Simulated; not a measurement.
# MgSe2: a trial structure relaxed, part 2 of 3

Where does MgSe2 go from the start given, random cell with space group Cmme (No. 67)?

DFT PBE, scalar-relativistic, plane waves, PAW. Earlier steps stand in the parts before.

**3. Full relaxation**

File input.yaml:

```yaml
crystal:
  lattice:
    - [2.8503556802, 0.0, 0.0]
    - [0.0, 4.1025060592, 0.0]
    - [0.0, 0.0, 8.7447142567]
  atoms:
    - { symbol: Mg, position: [0.0, 0.5, 0.0] }
    - { symbol: Se, position: [0.5, 0.5, 0.2443040622] }
    - { symbol: Se, position: [0.5, 0.5, 0.7556959378] }
basis:
  ecutwfc: 420
kpoints:
  mp_grid: { grid: [16, 12, 6] }
hamiltonian:
  xc: pbe
scf:
  occupations: { method: gaussian, width: 0.1 }
output:
  forces: true
  stress: true
  eigenvalues: true
relax:
  adjacent_minimum: "off"
  f_tol: 0.01
  max_steps: 80
  cell: { stress_tol: 0.05 }
```

The run is started by

```console
dft run input.yaml --threads 1 --pin off --max-ram 2560MiB --backend cpu --events-out ev --progress --plain --runs-dir out
```

What it wrote:

```text
Warning: RAYON_NUM_THREADS=1 ignored (pool sized by the plan → 1); use --threads N
Engine: dft, aarch64-unknown-linux-gnu
Pseudopotentials: kind: paw
Pseudopotential: Mg, paw, valence charge 10, recommended cutoff 420 eV (normal), Mg.paw
Pseudopotential: Se, paw, valence charge 16, recommended cutoff 420 eV (normal), Se.paw
Functional definition: PBE
  parameter kappa = 0.804
  parameter beta = 0.06672455060314922
  exchange = pbe_x(kappa = kappa, mu = beta*pi^2/3)
  correlation = pbe_c(beta = beta)
Crystal: 3 atoms, lattice volume = 102.257 Å³
Basis set: ecut = 420 eV, 2001 PW (Γ), exchange–correlation on 40×60×120 points (8 copies of the dense FFT grid, shifted against one another)
Bands: 26, of which v1, the nominal top of the filled ones, is band 21 counted from 1 (20 counted from 0)
Symmetry: 8 space group operations
Space group: Pmmm (ITA 47), of the structure as read, at distance tolerance 4.7e-5 Å
k-points: 252 of 1152
Non-local potential: Mg, projectors of the file, l = 0: 3, l = 1: 2, l = 2: 1
Non-local potential: Se, projectors of the file, l = 0: 2, l = 1: 2, l = 2: 3, l = 3: 1
PAW form: soft (Blöchl's): semilocal exchange-correlation on the pseudo side does not see the compensation charge
PAW one-centre angular grid: Mg, 110 points (default); XC on 64 Gauss nodes
PAW one-centre angular grid: Se, 590 points (default); XC on 64 Gauss nodes
Initial density: superposition of atomic densities (neutral atoms: chi_scale 0, normalization atom), corrected by the library's trained network
Initial wavefunctions: pseudopotential atomic-orbital guess
Functional: x = pbe(κ = 0.804, μ = 0.2195149727645171), c = pbe(β = 0.06672455060314922)
SCF iter   1: F=—  HF=-12862.750241 eV  |F-HF|=—  |Δ(HF+E_count)|=         —  Δρ=1.53e-3  dr2=5.10e-3  ethr=1.77e-3  ⟨swp⟩=6.5  Hψ=28847  notcnv=0
preconditioner: auto → LDOS  [metal: Δε(μ)=0.005 eV  Ē_g=9.602 eV  σ=0.100 eV  W_gap=0.03  n_scr=22 (ndim 8)  ℏωp=13.7 eV  f_vac=0.266  D(μ)=2.50/eV (n_scr^D=14)  β→1.0]
SCF iter   2: F=—  HF=-12862.749393 eV  |F-HF|=—  |Δ(HF+E_count)|=   8.48e-4  Δρ=1.07e-3  dr2=3.03e-3  ethr=1.21e-5  ⟨swp⟩=2.0  Hψ=11516  notcnv=0  defer=93
SCF iter   3: F=—  HF=-12862.748920 eV  |F-HF|=—  |Δ(HF+E_count)|=   4.73e-4  Δρ=2.08e-4  dr2=7.96e-5  ethr=7.22e-6  ⟨swp⟩=2.0  Hψ=7608  notcnv=0  defer=93
SCF iter   4: F=—  HF=-12862.748934 eV  |F-HF|=—  |Δ(HF+E_count)|=   1.49e-5  Δρ=6.17e-5  dr2=3.86e-6  ethr=1.89e-7  ⟨swp⟩=2.0  Hψ=8013  notcnv=0  defer=93
SCF iter   5: F=—  HF=-12862.748938 eV  |F-HF|=—  |Δ(HF+E_count)|=   3.98e-6  Δρ=1.65e-5  dr2=3.89e-7  ethr=9.18e-9  ⟨swp⟩=2.0  Hψ=8607  notcnv=0  defer=93
SCF iter   6: F=-12862.748939 eV  HF=-12862.748939 eV  |F-HF|=1.08e-8  |Δ(HF+E_count)|=   3.09e-7  Δρ=3.54e-6  dr2=9.34e-9  ethr=2.38e-10  ⟨swp⟩=7.4  Hψ=27123  notcnv=0
SCF 1 converged in 6 iterations: F = -12862.748939 eV  dr2 = 9.34e-9
relax step   1: F+E_penalty+E_count = -12862.74893870 eV  Δ(F+E_penalty+E_count) = +0.000e0 eV  max|allowed force component| = 4.647e-2 eV/Å  Δτ_max = 0.0000 Å  P = +0.115 GPa  Ω = 102.257 Å³  (6 SCF iters, dr2 threshold 1.00e-7 eV, accepted)
Crystal: 3 atoms, lattice volume = 101.807 Å³
Basis set: ecut = 420 eV, 1997 PW (Γ), exchange–correlation on 40×60×120 points (8 copies of the dense FFT grid, shifted against one another)
Initial density: handed on by an earlier stage of this run
Initial wavefunctions: those handed on with the density
iter 1 solved again at ethr=1.70e-6 eV; its pass at ethr=3.10e-3 eV (dr2=7.14e-4 eV) is discarded
SCF iter   1: F=—  HF=-12862.750284 eV  |F-HF|=—  |Δ(HF+E_count)|=         —  Δρ=5.63e-4  dr2=5.89e-4  ethr=1.70e-6  ⟨swp⟩=2.2  Hψ=32987  notcnv=0
preconditioner: auto → LDOS  [metal: Δε(μ)=0.004 eV  Ē_g=9.573 eV  σ=0.100 eV  W_gap=0.02  n_scr=22 (ndim 8)  ℏωp=13.8 eV  f_vac=0.261  D(μ)=2.59/eV (n_scr^D=14)  β→1.0]
SCF iter   2: F=—  HF=-12862.750272 eV  |F-HF|=—  |Δ(HF+E_count)|=   1.20e-5  Δρ=4.18e-4  dr2=5.56e-4  ethr=1.40e-6  ⟨swp⟩=2.7  Hψ=12404  notcnv=0
SCF iter   3: F=—  HF=-12862.750166 eV  |F-HF|=—  |Δ(HF+E_count)|=   1.06e-4  Δρ=5.57e-5  dr2=3.29e-6  ethr=1.32e-6  ⟨swp⟩=2.0  Hψ=7752  notcnv=0
SCF iter   4: F=—  HF=-12862.750159 eV  |F-HF|=—  |Δ(HF+E_count)|=   7.74e-6  Δρ=1.64e-5  dr2=2.02e-7  ethr=5.60e-10  ⟨swp⟩=4.3  Hψ=31408  notcnv=0
SCF iter   5: F=-12862.750159 eV  HF=-12862.750159 eV  |F-HF|=9.92e-9  |Δ(HF+E_count)|=   1.91e-7  Δρ=4.63e-6  dr2=1.44e-8  ethr=4.81e-10  ⟨swp⟩=2.5  Hψ=21344  notcnv=0
SCF 2 converged in 5 iterations: F = -12862.750159 eV  dr2 = 1.44e-8
relax step   2: F+E_penalty+E_count = -12862.75015877 eV  Δ(F+E_penalty+E_count) = -1.220e-3 eV  max|allowed force component| = 9.493e-3 eV/Å  Δτ_max = 0.0061 Å  P = -0.059 GPa  Ω = 101.807 Å³  energy of the carried Pulay correction = +1.503e-5 eV  (5 SCF iters, dr2 threshold 2.35e-7 eV, accepted)
Crystal: 3 atoms, lattice volume = 100.290 Å³
Basis set: ecut = 420 eV, 1969 PW (Γ), exchange–correlation on 40×60×120 points (8 copies of the dense FFT grid, shifted against one another)
iter 1 solved again at ethr=1.42e-5 eV; its pass at ethr=3.10e-3 eV (dr2=5.96e-3 eV) is discarded
SCF iter   1: F=—  HF=-12862.754039 eV  |F-HF|=—  |Δ(HF+E_count)|=         —  Δρ=1.67e-3  dr2=5.83e-3  ethr=1.42e-5  ⟨swp⟩=1.6  Hψ=36117  notcnv=0
preconditioner: auto → LDOS  [metal: Δε(μ)=0.001 eV  Ē_g=9.553 eV  σ=0.100 eV  W_gap=0.00  n_scr=22 (ndim 8)  ℏωp=13.9 eV  f_vac=0.242  D(μ)=2.55/eV (n_scr^D=14)  β→1.0]
SCF iter   2: F=—  HF=-12862.753552 eV  |F-HF|=—  |Δ(HF+E_count)|=   4.87e-4  Δρ=1.23e-3  dr2=4.14e-3  ethr=1.39e-5  ⟨swp⟩=2.0  Hψ=9329  notcnv=0
SCF iter   3: F=—  HF=-12862.752873 eV  |F-HF|=—  |Δ(HF+E_count)|=   6.78e-4  Δρ=1.85e-4  dr2=6.81e-5  ethr=9.86e-6  ⟨swp⟩=2.0  Hψ=7602  notcnv=0
SCF iter   4: F=—  HF=-12862.752869 eV  |F-HF|=—  |Δ(HF+E_count)|=   4.03e-6  Δρ=6.91e-5  dr2=3.12e-6  ethr=1.62e-7  ⟨swp⟩=2.0  Hψ=11373  notcnv=0
SCF iter   5: F=—  HF=-12862.752873 eV  |F-HF|=—  |Δ(HF+E_count)|=   3.46e-6  Δρ=1.82e-5  dr2=2.75e-7  ethr=7.42e-9  ⟨swp⟩=2.0  Hψ=11809  notcnv=0
SCF iter   6: F=-12862.752873 eV  HF=-12862.752873 eV  |F-HF|=2.96e-8  |Δ(HF+E_count)|=   2.20e-8  Δρ=6.28e-6  dr2=1.78e-8  ethr=2.67e-10  ⟨swp⟩=6.3  Hψ=29502  notcnv=0
SCF 3 converged in 6 iterations: F = -12862.752873 eV  dr2 = 1.78e-8
relax step   3: F+E_penalty+E_count = -12862.75287287 eV  Δ(F+E_penalty+E_count) = -2.714e-3 eV  max|allowed force component| = 6.701e-2 eV/Å  Δτ_max = 0.0037 Å  P = -0.284 GPa  Ω = 100.290 Å³  energy of the carried Pulay correction = +6.622e-5 eV  (6 SCF iters, dr2 threshold 1.12e-7 eV, accepted)
Crystal: 3 atoms, lattice volume = 96.081 Å³
Basis set: ecut = 420 eV, 1865 PW (Γ), exchange–correlation on 40×60×120 points (8 copies of the dense FFT grid, shifted against one another)
iter 1 solved again at ethr=9.97e-5 eV; its pass at ethr=3.10e-3 eV (dr2=4.19e-2 eV) is discarded
SCF iter   1: F=—  HF=-12862.768667 eV  |F-HF|=—  |Δ(HF+E_count)|=         —  Δρ=3.98e-3  dr2=4.06e-2  ethr=9.97e-5  ⟨swp⟩=2.0  Hψ=39404  notcnv=0
preconditioner: auto → LDOS  [metal: Δε(μ)=0.004 eV  Ē_g=9.559 eV  σ=0.100 eV  W_gap=0.02  n_scr=22 (ndim 8)  ℏωp=14.2 eV  f_vac=0.202  D(μ)=1.82/eV (n_scr^D=10)  β→1.0]
SCF iter   2: F=—  HF=-12862.768853 eV  |F-HF|=—  |Δ(HF+E_count)|=   1.86e-4  Δρ=3.20e-3  dr2=4.54e-2  ethr=9.67e-5  ⟨swp⟩=2.9  Hψ=10207  notcnv=0
SCF iter   3: F=—  HF=-12862.760357 eV  |F-HF|=—  |Δ(HF+E_count)|=   8.50e-3  Δρ=4.23e-4  dr2=3.68e-4  ethr=9.67e-5  ⟨swp⟩=2.1  Hψ=8791  notcnv=0
SCF iter   4: F=—  HF=-12862.760473 eV  |F-HF|=—  |Δ(HF+E_count)|=   1.16e-4  Δρ=1.61e-4  dr2=2.38e-5  ethr=8.77e-7  ⟨swp⟩=2.0  Hψ=8849  notcnv=0
SCF iter   5: F=—  HF=-12862.760497 eV  |F-HF|=—  |Δ(HF+E_count)|=   2.40e-5  Δρ=3.12e-5  dr2=8.71e-7  ethr=5.68e-8  ⟨swp⟩=2.0  Hψ=11427  notcnv=0
SCF iter   6: F=-12862.760497 eV  HF=-12862.760497 eV  |F-HF|=3.04e-8  |Δ(HF+E_count)|=   7.37e-8  Δρ=8.07e-6  dr2=2.52e-8  ethr=7.14e-10  ⟨swp⟩=7.3  Hψ=36241  notcnv=0
SCF 4 converged in 6 iterations: F = -12862.760497 eV  dr2 = 2.52e-8
relax step   4: F+E_penalty+E_count = -12862.76049740 eV  Δ(F+E_penalty+E_count) = -7.625e-3 eV  max|allowed force component| = 1.154e-1 eV/Å  Δτ_max = 0.0011 Å  P = -0.391 GPa  Ω = 96.081 Å³  energy of the carried Pulay correction = +2.123e-4 eV  (6 SCF iters, dr2 threshold 3.00e-7 eV, accepted)
Crystal: 3 atoms, lattice volume = 92.250 Å³
Basis set: ecut = 420 eV, 1801 PW (Γ), exchange–correlation on 40×60×120 points (8 copies of the dense FFT grid, shifted against one another)
iter 1 solved again at ethr=9.31e-5 eV; its pass at ethr=3.10e-3 eV (dr2=3.91e-2 eV) is discarded
SCF iter   1: F=—  HF=-12862.776782 eV  |F-HF|=—  |Δ(HF+E_count)|=         —  Δρ=4.39e-3  dr2=3.82e-2  ethr=9.31e-5  ⟨swp⟩=1.1  Hψ=41027  notcnv=0
preconditioner: auto → LDOS  [metal: Δε(μ)=0.013 eV  Ē_g=9.611 eV  σ=0.100 eV  W_gap=0.07  n_scr=22 (ndim 8)  ℏωp=14.5 eV  f_vac=0.196  D(μ)=0.99/eV (n_scr^D=2)  β→1.0]
SCF iter   2: F=—  HF=-12862.783688 eV  |F-HF|=—  |Δ(HF+E_count)|=   6.91e-3  Δρ=3.58e-3  dr2=7.69e-2  ethr=9.09e-5  ⟨swp⟩=3.1  Hψ=10548  notcnv=0  defer=1
SCF iter   3: F=—  HF=-12862.767975 eV  |F-HF|=—  |Δ(HF+E_count)|=   1.57e-2  Δρ=4.55e-4  dr2=1.54e-4  ethr=9.09e-5  ⟨swp⟩=2.4  Hψ=8991  notcnv=0  defer=13
SCF iter   4: F=—  HF=-12862.768158 eV  |F-HF|=—  |Δ(HF+E_count)|=   1.83e-4  Δρ=1.66e-4  dr2=1.88e-5  ethr=3.65e-7  ⟨swp⟩=2.0  Hψ=12290  notcnv=0  defer=13
SCF iter   5: F=—  HF=-12862.768180 eV  |F-HF|=—  |Δ(HF+E_count)|=   2.27e-5  Δρ=4.22e-5  dr2=1.74e-6  ethr=4.47e-8  ⟨swp⟩=2.0  Hψ=11511  notcnv=0  defer=13
SCF iter   6: F=-12862.768179 eV  HF=-12862.768179 eV  |F-HF|=4.66e-8  |Δ(HF+E_count)|=   1.65e-6  Δρ=1.17e-5  dr2=1.16e-7  ethr=7.14e-10  ⟨swp⟩=9.2  Hψ=40775  notcnv=0
SCF 5 converged in 6 iterations: F = -12862.768179 eV  dr2 = 1.16e-7
relax step   5: F+E_penalty+E_count = -12862.76817872 eV  Δ(F+E_penalty+E_count) = -7.681e-3 eV  max|allowed force component| = 7.482e-2 eV/Å  Δτ_max = 0.0162 Å  P = -0.191 GPa  Ω = 92.250 Å³  energy of the carried Pulay correction = +3.507e-4 eV  (6 SCF iters, dr2 threshold 3.00e-7 eV, accepted)
Crystal: 3 atoms, lattice volume = 92.779 Å³
Basis set: ecut = 420 eV, 1815 PW (Γ), exchange–correlation on 40×60×120 points (8 copies of the dense FFT grid, shifted against one another)
iter 1 solved again at ethr=5.70e-6 eV; its pass at ethr=3.10e-3 eV (dr2=2.40e-3 eV) is discarded
SCF iter   1: F=—  HF=-12862.769081 eV  |F-HF|=—  |Δ(HF+E_count)|=         —  Δρ=1.34e-3  dr2=2.33e-3  ethr=5.70e-6  ⟨swp⟩=3.0  Hψ=38308  notcnv=0
preconditioner: auto → LDOS  [metal: Δε(μ)=0.006 eV  Ē_g=9.643 eV  σ=0.100 eV  W_gap=0.03  n_scr=22 (ndim 8)  ℏωp=14.4 eV  f_vac=0.203  D(μ)=1.15/eV (n_scr^D=4)  β→1.0]
SCF iter   2: F=—  HF=-12862.769840 eV  |F-HF|=—  |Δ(HF+E_count)|=   7.59e-4  Δρ=1.14e-3  dr2=6.25e-3  ethr=5.54e-6  ⟨swp⟩=2.9  Hψ=13067  notcnv=0  recentre
SCF iter   3: F=—  HF=-12862.768547 eV  |F-HF|=—  |Δ(HF+E_count)|=   1.29e-3  Δρ=3.54e-4  dr2=1.78e-4  ethr=5.54e-6  ⟨swp⟩=3.4  Hψ=13001  notcnv=0
SCF iter   4: F=—  HF=-12862.768564 eV  |F-HF|=—  |Δ(HF+E_count)|=   1.68e-5  Δρ=5.37e-5  dr2=1.17e-6  ethr=4.23e-7  ⟨swp⟩=2.0  Hψ=8266  notcnv=0
SCF iter   5: F=-12862.768565 eV  HF=-12862.768565 eV  |F-HF|=7.02e-8  |Δ(HF+E_count)|=   7.38e-7  Δρ=7.45e-6  dr2=2.89e-8  ethr=7.14e-10  ⟨swp⟩=8.8  Hψ=40203  notcnv=0
SCF 6 converged in 5 iterations: F = -12862.768565 eV  dr2 = 2.89e-8
relax step   6: F+E_penalty+E_count = -12862.76856496 eV  Δ(F+E_penalty+E_count) = -3.862e-4 eV  max|allowed force component| = 5.271e-2 eV/Å  Δτ_max = 0.0198 Å  P = -0.156 GPa  Ω = 92.779 Å³  energy of the carried Pulay correction = +3.313e-4 eV  (5 SCF iters, dr2 threshold 3.00e-7 eV, accepted)
Crystal: 3 atoms, lattice volume = 92.761 Å³
iter 1 solved again at ethr=1.00e-7 eV; its pass at ethr=3.10e-3 eV (dr2=4.22e-5 eV) is discarded
SCF iter   1: F=—  HF=-12862.768922 eV  |F-HF|=—  |Δ(HF+E_count)|=         —  Δρ=2.06e-4  dr2=3.73e-5  ethr=1.00e-7  ⟨swp⟩=3.0  Hψ=39531  notcnv=0
preconditioner: auto → LDOS  [metal: Δε(μ)=0.012 eV  Ē_g=9.662 eV  σ=0.100 eV  W_gap=0.07  n_scr=22 (ndim 8)  ℏωp=14.4 eV  f_vac=0.204  D(μ)=1.14/eV (n_scr^D=4)  β→1.0]
SCF iter   2: F=—  HF=-12862.768955 eV  |F-HF|=—  |Δ(HF+E_count)|=   3.31e-5  Δρ=8.93e-5  dr2=2.03e-5  ethr=8.89e-8  ⟨swp⟩=2.0  Hψ=11596  notcnv=0
SCF iter   3: F=—  HF=-12862.768952 eV  |F-HF|=—  |Δ(HF+E_count)|=   3.11e-6  Δρ=3.78e-5  dr2=9.03e-6  ethr=4.84e-8  ⟨swp⟩=3.0  Hψ=12816  notcnv=0
SCF iter   4: F=—  HF=-12862.768950 eV  |F-HF|=—  |Δ(HF+E_count)|=   1.68e-6  Δρ=1.07e-5  dr2=4.92e-7  ethr=2.15e-8  ⟨swp⟩=2.0  Hψ=7283  notcnv=0
SCF iter   5: F=-12862.768950 eV  HF=-12862.768950 eV  |F-HF|=6.21e-9  |Δ(HF+E_count)|=   7.25e-8  Δρ=2.00e-6  dr2=9.29e-9  ethr=7.14e-10  ⟨swp⟩=6.9  Hψ=35006  notcnv=0
SCF 7 converged in 5 iterations: F = -12862.768950 eV  dr2 = 9.29e-9
relax step   7: F+E_penalty+E_count = -12862.76895033 eV  Δ(F+E_penalty+E_count) = -3.854e-4 eV  max|allowed force component| = 2.964e-3 eV/Å  Δτ_max = 0.0023 Å  P = -0.005 GPa  Ω = 92.761 Å³  energy of the carried Pulay correction = +3.319e-4 eV  (5 SCF iters, dr2 threshold 3.00e-7 eV, accepted)
Basis set: ecut = 420 eV, 1815 PW (Γ), exchange–correlation on 40×48×120 points (8 copies of the dense FFT grid, shifted against one another)
Initial wavefunctions: pseudopotential atomic-orbital guess (no wavefunctions were taken with the density)
iter 1 solved again at ethr=2.84e-7 eV; its pass at ethr=3.10e-3 eV (dr2=1.19e-4 eV) is discarded
SCF iter   1: F=—  HF=-12862.765511 eV  |F-HF|=—  |Δ(HF+E_count)|=         —  Δρ=3.52e-4  dr2=4.53e-6  ethr=2.84e-7  ⟨swp⟩=3.0  Hψ=43961  notcnv=0
preconditioner: auto → LDOS  [metal: Δε(μ)=0.012 eV  Ē_g=9.656 eV  σ=0.100 eV  W_gap=0.07  n_scr=22 (ndim 8)  ℏωp=14.4 eV  f_vac=0.203  D(μ)=1.13/eV (n_scr^D=4)  β→1.0]
SCF iter   2: F=—  HF=-12862.768725 eV  |F-HF|=—  |Δ(HF+E_count)|=   3.21e-3  Δρ=2.42e-5  dr2=6.75e-6  ethr=1.08e-8  ⟨swp⟩=3.3  Hψ=13563  notcnv=0
SCF iter   3: F=—  HF=-12862.768727 eV  |F-HF|=—  |Δ(HF+E_count)|=   1.64e-6  Δρ=2.18e-5  dr2=1.89e-6  ethr=1.08e-8  ⟨swp⟩=2.0  Hψ=7823  notcnv=0
SCF iter   4: F=—  HF=-12862.768727 eV  |F-HF|=—  |Δ(HF+E_count)|=   4.90e-7  Δρ=4.03e-6  dr2=4.27e-8  ethr=4.50e-9  ⟨swp⟩=2.0  Hψ=7522  notcnv=0
SCF iter   5: F=—  HF=-12862.768727 eV  |F-HF|=—  |Δ(HF+E_count)|=   1.55e-7  Δρ=1.12e-6  dr2=1.23e-9  ethr=1.02e-10  ⟨swp⟩=2.2  Hψ=8310  notcnv=0
SCF iter   6: F=—  HF=-12862.768727 eV  |F-HF|=—  |Δ(HF+E_count)|=   1.37e-8  Δρ=2.53e-7  dr2=1.02e-10  ethr=2.92e-12  ⟨swp⟩=2.1  Hψ=11605  notcnv=0
SCF iter   7: F=-12862.768727 eV  HF=-12862.768727 eV  |F-HF|=1.64e-11  |Δ(HF+E_count)|=  8.91e-10  Δρ=4.36e-8  dr2=9.68e-13  ethr=1.00e-12  ⟨swp⟩=6.5  Hψ=30756  notcnv=0
SCF 8 converged in 7 iterations: F = -12862.768727 eV  dr2 = 9.68e-13
relax step   8: F+E_penalty+E_count = -12862.76872682 eV  Δ(F+E_penalty+E_count) = +2.235e-4 eV  max|allowed force component| = 3.040e-3 eV/Å  Δτ_max = 0.0000 Å  P = -0.006 GPa  Ω = 92.761 Å³  stress off target by 2.82e-2 GPa  SCF on the basis re-selected at this cell (its energy is not comparable with the rows above)  (7 SCF iters)
basis re-selected at this cell: Δ(F+E_penalty+E_count) = +2.235e-4 eV, ΔP = -0.001 GPa vs the last step (what re-selecting the basis moved, of the pressure what is left beyond the Pulay correction that the steps carried, after the strain that the cell walked since its last selection, with what the two solves' SCF thresholds leave and, on support functions, any second-order correction that the steps lacked; it is no measure of the basis error at this ecutwfc). The dense FFT grid was sized anew with the basis: this SCF ran on 20×24×60 points, the steps before it on 20×30×60, so part of this shift can come from that change (see relax.cell in the input reference). This SCF's stress stands 2.82e-2 GPa from its target on what of the cell is left free (relax.cell.stress_tol is 5.00e-2 GPa) and its largest allowed force component is 3.04e-3 eV/Å (relax.f_tol is 1.00e-2 eV/Å): within both
SCF converged after 7 iterations
Free energy (F): -12862.768727 eV
Harris-Foulkes:  -12862.768727 eV  (|F-HF|=1.64e-11)
Internal energy: -12862.763058 eV  (E = F + TS)
E sigma→0 (E₀):  -12862.765892 eV
Entropy (-TS):   -0.005669 eV (-1.890 meV/atom)
Fermi energy:    3.997432 eV
--- Per-component energies (eV) ---
  E_band       = -1253.848840
  E_kinetic    = 309.931619
  E_local      = -8073.104079  (includes V_loc(G=0)·N_el)
  E_nonlocal   = -1094.819552
  E_hartree    = 3713.582051
  E_xc         = -235.977533
  E_vxc        = -231.733478  (∫ρ·V_xc dr)
  E_paw        = -4115.486990  (= ΣΔE_a)
  E_vpaw       = 408.713780  (= ΣTr[D̂ρ^β])
  E_aug_tail   = -0.001189  (compensation charges beyond the density's cutoff)
  E_ewald      = -3366.887385
  E_smearing   = -0.005669  (= −TS)
  E_closure    = 0.000000  (closes the sum)
  Σ components = -12862.768727   (vs F -12862.768727, Δ=0.00e0)
--- Forces (eV/Å), atoms counted from 1 ---
  atom   1  Mg    -0.00000000     0.00000000     0.00000000
  atom   2  Se    -0.00000000    -0.00000000     0.00303968
  atom   3  Se     0.00000000     0.00000000    -0.00303968
  max |Σ_I F_I| component: 2.98e-28 eV/Å
--- Stress (GPa, compression-positive) ---
       -0.028218       0.000000       0.000000
        0.000000      -0.013959       0.000000
        0.000000       0.000000       0.024371
  P = ⅓ Tr σ = -0.0059 GPa (-0.059 kbar)
--- Band table (eV; the first three rows and the last of 252) ---
  k-point 0: bands = ["-71.7391", "-43.2893", "-43.2893", "-43.2615", "-43.2615", "-43.2253", "-43.2252", "-43.1365", "-43.1365", "-43.1346", "-43.1345", "-38.5693", "-38.4515", "-38.4425", "-9.3018", "-9.0621", "-0.7402", "1.5517", "3.5748", "3.7850", "5.5782", "6.4299", "6.5039", "9.7064", "10.4337", "11.1265"]
  k-point 1: bands = ["-71.7391", "-43.2893", "-43.2893", "-43.2615", "-43.2615", "-43.2253", "-43.2252", "-43.1365", "-43.1365", "-43.1346", "-43.1345", "-38.5693", "-38.4515", "-38.4425", "-9.2971", "-9.0675", "-0.7029", "1.4550", "3.5795", "3.7796", "5.7326", "6.4326", "6.5011", "9.6645", "10.2961", "11.2021"]
  k-point 2: bands = ["-71.7391", "-43.2893", "-43.2893", "-43.2615", "-43.2615", "-43.2253", "-43.2252", "-43.1365", "-43.1365", "-43.1346", "-43.1345", "-38.5693", "-38.4515", "-38.4425", "-9.2871", "-9.0790", "-0.6206", "1.2633", "3.5899", "3.7679", "6.0571", "6.4389", "6.4945", "9.4806", "10.1901", "11.2039"]
  k-point 251: bands = ["-71.7359", "-43.2735", "-43.2735", "-43.2656", "-43.2656", "-43.2297", "-43.2293", "-43.1364", "-43.1364", "-43.1333", "-43.1331", "-38.5693", "-38.4927", "-38.4367", "-6.9958", "-6.9085", "-0.3458", "-0.1046", "2.3267", "2.3737", "2.6069", "3.3634", "6.7638", "8.8180", "8.9058", "9.2876"]
--- Relaxed structure (7 steps of the walk, 7 accepted, 1 SCFs on fresh bases) ---
  F+E_penalty+E_count = -12862.76872682 eV   max|allowed force component| = 3.040e-3 eV/Å   (the final SCF, on the basis selected at the relaxed cell)
  cell:  # Å, volume = 92.7614 Å³
    - [2.9473254205707766, 0.0, 0.0]
    - [0.0, 3.586743000223062, 0.0]
    - [0.0, 0.0, 8.774833038219386]
  atoms:
    - { symbol: Mg, position: [4.223003548657346e-36, 0.5000000000000001, 0.0] }
    - { symbol: Se, position: [0.5, 0.5000000000000001, 0.24092157345298293] }
    - { symbol: Se, position: [0.5, 0.5000000000000001, 0.7590784265470172] }
```

It took 7.7 min on 1 thread of Arm Neoverse N1, shared host; peak memory 0.73 GiB.

Relaxation path:

```
step  energy from step 1 (eV/cell)  largest force component (eV/Å)  pressure (GPa)  volume (Å³)
   1                        0.0000                          0.0465            0.12       102.26
   2                       -0.0012                          0.0095           -0.06       101.81
   3                       -0.0039                          0.0670           -0.28       100.29
   4                       -0.0116                          0.1154           -0.39        96.08
   5                       -0.0192                          0.0748           -0.19        92.25
   6                       -0.0196                          0.0527           -0.16        92.78
   7                       -0.0200                          0.0030            0.00        92.76
   8                       -0.0198                          0.0030           -0.01        92.76
```

Step 1 is the start. Step 8 repeats the geometry before it on a plane-wave basis chosen anew for that cell, so its energy need not be comparable with the rows above.

|  | before | after | change |
| --- | --- | --- | --- |
| a (Å) | 2.850 | 2.947 | +3.4 % |
| b (Å) | 4.103 | 3.587 | -12.6 % |
| c (Å) | 8.745 | 8.775 | +0.3 % |
| volume (Å³/atom) | 34.09 | 30.92 | -9.3 % |
| shortest distance (Å) | 2.568 | 2.577 | +0.3 % |
| space group (0.01 Å) | Pmmm | Pmmm | same |

Forces and stress were held to the start's 8 operations: a distortion of lower symmetry was not tested.

(Continued in part 3 of 3.)
